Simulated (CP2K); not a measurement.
# C2H9BO (SMILES C[BH-](C)[OH2+]): GFN2-xTB

What is the energy difference between two shapes of C2H9BO at GFN2-xTB? 

The results are computed with CP2K 2026.2.

4 further runs of the same task are left out: 4 set aside as unsound or not needed.

### 1 The molecule

The species is C2H9BO (13 atoms), meant as a singlet with charge 0. SMILES: `C[BH-](C)[OH2+]`. Geometry: relaxed at GFN2-xTB. This is one conformer, not always the lowest.

Bond lengths: C1–B2 1.613 Å, B2–C3 1.619 Å, B2–O4 1.726 Å, C1–H5 1.089 Å, C1–H6 1.092 Å, C1–H7 1.087 Å, B2–H8 1.184 Å, C3–H9 1.087 Å, C3–H10 1.092 Å, C3–H11 1.092 Å, O4–H12 0.964 Å, O4–H13 0.964 Å. Some angles: C1–B2–C3 114.6°, C1–B2–O4 102.9°, C3–B2–O4 103.4°, C1–B2–H8 115.8°, C3–B2–H8 115.2°, O4–B2–H8 102.3°, B2–C1–H5 112.2°, B2–C1–H6 113.0°, B2–C1–H7 110.6°, B2–C3–H9 110.2°.

### 2 Energy and gradient at GFN2-xTB

The input, molecule.xyz:

```xyz
13

C     -0.908320     0.756930    -0.947830
B     -0.088540    -0.473220    -0.302160
C      1.407220    -0.100940     0.193400
O     -0.935770    -0.770400     1.172520
H     -1.967540     0.530790    -1.059510
H     -0.828960     1.676130    -0.364520
H     -0.532860     0.987520    -1.941490
H     -0.189060    -1.510150    -0.864670
H      2.045100     0.106840    -0.661740
H      1.889230    -0.911090     0.744670
H      1.440910     0.788700     0.825520
H     -1.061960     0.130210     1.493410
H     -0.269430    -1.211330     1.712410
```

The input, job.inp:

```
&GLOBAL
    PROJECT_NAME job
    RUN_TYPE ENERGY_FORCE
    PRINT_LEVEL MEDIUM
&END GLOBAL
&FORCE_EVAL
    METHOD QUICKSTEP
    &DFT
        &QS
            METHOD XTB
            EPS_DEFAULT 1.0E-10
            &XTB
                GFN_TYPE TBLITE
                &TBLITE
                    METHOD GFN2
                &END TBLITE
                CHECK_ATOMIC_CHARGES F
            &END XTB
        &END QS
        &POISSON
            PERIODIC NONE
            POISSON_SOLVER ANALYTIC
        &END POISSON
        &SCF
            SCF_GUESS ATOMIC
            EPS_SCF 1.0E-07
            MAX_SCF 150
            ADDED_MOS 2
            &DIAGONALIZATION
                ALGORITHM STANDARD
            &END DIAGONALIZATION
            &MIXING
                METHOD DIRECT_P_MIXING
                ALPHA 0.4
            &END MIXING
            &SMEAR ON
                METHOD FERMI_DIRAC
                ELECTRONIC_TEMPERATURE [K] 300
            &END SMEAR
        &END SCF
        &PRINT
            &MOMENTS
                PERIODIC F
                REFERENCE COM
                MAX_MOMENT 1
            &END MOMENTS
            &MO ON
                ENERGIES T
                OCCUPATION_NUMBERS T
                NDIGITS 6
                &EACH
                    QS_SCF 0
                &END EACH
                ADD_LAST NUMERIC
            &END MO
            &HIRSHFELD OFF
            &END HIRSHFELD
        &END PRINT
    &END DFT
    &SUBSYS
        &CELL
            ABC 14 13.2 13.7
            PERIODIC NONE
        &END CELL
        &TOPOLOGY
            COORD_FILE_NAME molecule.xyz
            COORD_FILE_FORMAT XYZ
            &CENTER_COORDINATES
            &END CENTER_COORDINATES
        &END TOPOLOGY
    &END SUBSYS
    &PRINT
        &FORCES ON
        &END FORCES
    &END PRINT
&END FORCE_EVAL
```

Started as:

```console
$ OMP_NUM_THREADS=1 cp2k.psmp job.inp > job.out
```

The log of the run:

```text
CP2K| version string:                                       CP2K version 2026.2
 CP2K| Input file name                                                   job.inp

 GLOBAL| Basis set file name                                           BASIS_SET
 GLOBAL| Potential file name                                           POTENTIAL
 GLOBAL| Coordinate file name                                       molecule.xyz
 GLOBAL| Method name                                                        CP2K
 GLOBAL| Project name                                                        job
 GLOBAL| Run type                                                   ENERGY_FORCE
 GLOBAL| FFT library                                                       FFTW3
 GLOBAL| Diagonalization library                                       ScaLAPACK
 GLOBAL| Global print level                                               MEDIUM
 GLOBAL| Total number of message passing processes                             1
 GLOBAL| Number of threads for this process                                    1
 GLOBAL| CPU model name                                                  UNKNOWN

 CELL| Volume [angstrom^3]:                                          2531.760000
 CELL| Vector a [angstrom]:      14.000     0.000     0.000   |a| =    14.000000
 CELL| Vector b [angstrom]:       0.000    13.200     0.000   |b| =    13.200000
 CELL| Vector c [angstrom]:       0.000     0.000    13.700   |c| =    13.700000
 CELL| Angle (b,c), alpha [degree]:                                    90.000000
 CELL| Angle (a,c), beta  [degree]:                                    90.000000
 CELL| Angle (a,b), gamma [degree]:                                    90.000000
 CELL| Numerically orthorhombic:                                             YES
 CELL| Periodicity                                                          NONE

 GENERATE|  Preliminary Number of Bonds generated:                             0
 GENERATE|  Achieved consistency in connectivity generation.

                  #####   #####        #     #   #     #       #
                 #     # #     #      #    ##### #     #   # #####  ####
                 #     # #           #       #   ###   #       #   #    #
                 #     #  #####     #        #   #  #  #   #   #   ######
                 #   # #       #   #         #   #   # #   #   #   #
                 #    #  #     #  #          #   #  #  # # #   #    #   #
                  #### #  #####  #           #   ###   ##  #   #     ###

                                   GFN2-xTB
                                 Version 0.0

 xTB| Parameter file                                             xTB1_parameters
 xTB| Basis expansion STO-NG                                                   6
 xTB| Basis expansion STO-NG for Hydrogen                                      4
 xTB| Repulsive pair potential accuracy                               0.1000E-09
 xTB| Repulsive enhancement factor                                      0.000000
 xTB| Halogen interaction potential                                            T
 xTB| Halogen interaction potential cutoff radius                         20.000
 xTB| Nonbonded interactions                                                   F
 xTB| vdW potential type:                                              DFTD3(BJ)
 xTB| D3 Dispersion: Parameter                                         dftd3.dat
 xTB| Huckel constants ks kp kd                        1.850     2.250     2.000
 xTB| Huckel constants ksp k2sh                                  2.080     2.850
 xTB| Mataga-Nishimoto exponent                                            2.000
 xTB| Repulsion potential exponent                                         1.500
 xTB| Coordination number scaling kcn(s) kcn(p) kc     0.006    -0.003    -0.005
 xTB| Electronegativity scaling                                           -0.007
 xTB| Halogen potential scaling kxr kx2                          1.300     0.440
 xTB| SCC mixer:                                                       AUTO
 xTB| tblite accuracy:                                                 1.000E+00
 xTB| tblite SCC mixer damping:                                            0.400
 xTB| tblite SCC mixer iterations:                                           250
 xTB| tblite SCC mixer memory:                                               250
 xTB| tblite SCC mixer solver:                                         GVD
 xTB| tblite SCC mixer omega0:                                         1.000E-02
 xTB| tblite SCC mixer min weight:                                     1.000E+00
 xTB| tblite SCC mixer max weight:                                     1.000E+05
 xTB| tblite SCC mixer weight factor:                                  1.000E-02

 ATOMIC KIND INFORMATION

  1. Atomic kind: C                                     Number of atoms:       2

     Orbital Basis Set                                                 C _STO-4G

       Number of orbital shell sets:                                           2
       Number of orbital shells:                                               2
       Number of primitive Cartesian functions:                                8
       Number of Cartesian basis functions:                                    4
       Number of spherical basis functions:                                    4
       Norm type:                                                              3

     AE Potential information for                                         Carbon
       Gaussian exponent of the core charge distribution:               3.373250
       Electronic configuration (s p d ...):                       2   2   0   0

[... 98 lines left out ...]
 PW_GRID|   Bounds   3             -6       5                Points:          12
 PW_GRID| Volume element (a.u.^3)   9.887         Volume (a.u.^3)     17085.1636
 PW_GRID| Grid span                                                    FULLSPACE

 POISSON| Solver                                                        ANALYTIC
 POISSON| Periodicity                                                       NONE

 Extrapolation method: initial_guess

 Number of electrons:                                                         26
 Number of occupied orbitals:                                                 13
 Number of molecular orbitals:                                                25

 Number of orbital functions:                                                 25
 Number of independent orbital functions:                                     25

 SCF WAVEFUNCTION OPTIMIZATION

  Step     Update method      Time    Convergence         Total energy    Change
  ------------------------------------------------------------------------------
     1 TBLite/Diag 0.40E+00    0.0     0.71409929       -13.7014977558 -1.37E+01
     2 TBLite/Diag 0.40E+00    0.0     0.67470673       -14.0423136886 -3.41E-01
     3 TBLite/Diag 0.40E+00    0.0     0.19723452       -14.1495248163 -1.07E-01
     4 TBLite/Diag 0.40E+00    0.0     0.00953493       -14.1497845471 -2.60E-04
     5 TBLite/Diag 0.40E+00    0.0     0.00851883       -14.1498043728 -1.98E-05
     6 TBLite/Diag 0.40E+00    0.0     0.00126725       -14.1498150877 -1.07E-05
     7 TBLite/Diag 0.40E+00    0.0     0.00085228       -14.1498158551 -7.67E-07
     8 TBLite/Diag 0.40E+00    0.0     0.00021720       -14.1498159939 -1.39E-07
     9 TBLite/Diag 0.40E+00    0.0     0.00004810       -14.1498159945 -5.81E-10
    10 TBLite/Diag 0.40E+00    0.0     0.00002739       -14.1498159964 -1.96E-09
    11 TBLite/Diag 0.40E+00    0.0     0.00000329       -14.1498159965 -6.13E-11
    12 TBLite/Diag 0.40E+00    0.0     0.00000116       -14.1498159965 -2.96E-12
    13 TBLite/Diag 0.40E+00    0.0     0.00000021       -14.1498159965 -6.93E-14
    14 TBLite/Diag 0.40E+00    0.0     0.00000009       -14.1498159965 -7.11E-15

  *** SCF run converged in    14 steps ***

  Core Hamiltonian energy:                                    -14.37431286883992
  Repulsive potential energy:                                   0.16388732620326
  Electrostatic energy:                                         0.06631188658238
  Self-consistent dispersion energy:                           -0.00570941038134
  Non-self consistent dispersion energy:                        0.00000706992230
  Correction for halogen bonding:                               0.00000000000000
  Electronic entropic energy:                                  -0.00000000000000
  Fermi energy:                                                -0.08665912877500

  Total energy:                                               -14.14981599651332
  Total energy (extrapolated to T->0):                        -14.14981599651332

 MULLIKEN POPULATION ANALYSIS

  # Atom   Element   Kind        Atomic population                    Net charge
       1     C          1                 4.188965                     -0.188965
       3     C          1                 4.192622                     -0.192622
       2     B          2                 2.783711                      0.216289
[... 9 lines of this table left out ...]
      13     H          4                 0.668877                      0.331123
 # Total charge                          26.000000                      0.000000

 TB_DIPOLE| Dipole type                                             non-periodic
 TB_DIPOLE| Ref. Point [Bohr]      12.85803624      12.03237064      13.36028471
 TB_DIPOLE| Moment [a.u.]          -0.33137668      -0.12925919       1.35881945
 TB_DIPOLE| Moment [Debye]         -0.84227542      -0.32854405       3.45377422
 TB_DIPOLE| Derivative [a.u.]       0.00000000       0.00000000       0.00000000

 MO| EIGENVALUES AND OCCUPATION NUMBERS
 MO|
 MO|  Index      Eigenvalue [a.u.]        Eigenvalue [eV]             Occupation
 MO|      1              -0.732556             -19.933863               2.000000
 MO|      2              -0.623648             -16.970325               2.000000
 MO|      3              -0.578653             -15.745939               2.000000
[... 21 lines of this table left out ...]
 MO|     25               0.426453              11.604383               0.000000
 MO| Sum:                                                              26.000000
 MO| E(Fermi):           -0.086659 a.u.         -2.358115 eV
 MO| Band gap:            0.319117 a.u.          8.683619 eV

 ENERGY| Total FORCE_EVAL ( QS ) energy [hartree]            -14.149815996513318

 FORCES| Atomic forces [hartree/bohr]
 FORCES|   Atom     x               y               z               |f|
 FORCES|      1  2.44926746E-05 -1.33401723E-04  1.24243821E-04   1.83935962E-04
 FORCES|      2 -5.16837043E-05  6.78997965E-05 -1.20102373E-04   1.47330131E-04
 FORCES|      3 -6.88419351E-05 -2.35497853E-05  5.30783311E-05   9.00617214E-05
[... 10 lines of this table left out ...]
 FORCES| Sum     1.69460800E-16  2.12503626E-16  1.20617492E-16
 FORCES| Total atomic force                                       2.97360611E-16

 MEMORY| Estimated peak process memory [MiB]                                 140

 -------------------------------------------------------------------------------
 ----                             MULTIGRID INFO                            ----
 -------------------------------------------------------------------------------
 total grid count     :           756              cutoff [a.u.]            1.00

 -------------------------------------------------------------------------------
 -                                                                             -
 -                                T I M I N G                                  -
 -                                                                             -
 -------------------------------------------------------------------------------
 SUBROUTINE                       CALLS  ASD         SELF TIME        TOTAL TIME
                                MAXIMUM       AVERAGE  MAXIMUM  AVERAGE  MAXIMUM
 CP2K                                 1  1.0    0.002    0.002    0.036    0.036
 qs_forces                            1  2.0    0.000    0.000    0.029    0.029
 qs_energies                          1  3.0    0.000    0.000    0.026    0.026
 scf_env_do_scf                       1  4.0    0.000    0.000    0.023    0.023
 scf_env_do_scf_inner_loop           14  5.0    0.003    0.003    0.023    0.023
 qs_scf_new_mos                      14  6.0    0.000    0.000    0.013    0.013
 cp_dbcsr_plus_fm_fm_t               16  7.9    0.000    0.000    0.008    0.008
 calculate_dm_sparse                 15  7.0    0.000    0.000    0.008    0.008
 dbcsr_multiply_generic              16  8.9    0.000    0.000    0.006    0.006
 rebuild_ks_matrix                   15  6.8    0.000    0.000    0.006    0.006
 build_tblite_ks_matrix              15  7.8    0.005    0.005    0.006    0.006
 qs_ks_update_qs_env                 14  6.0    0.000    0.000    0.005    0.005
 copy_dbcsr_to_fm                    29  7.4    0.000    0.000    0.003    0.003
 make_m2s                            32  9.9    0.000    0.000    0.003    0.003
 dbcsr_complete_redistribute         61  9.2    0.002    0.002    0.003    0.003
 -------------------------------------------------------------------------------

 -------------------------------------------------------------------------------
```

It took 0.24 s on 1 thread of Arm Neoverse V2, shared host.

[end of part 1 of 2]
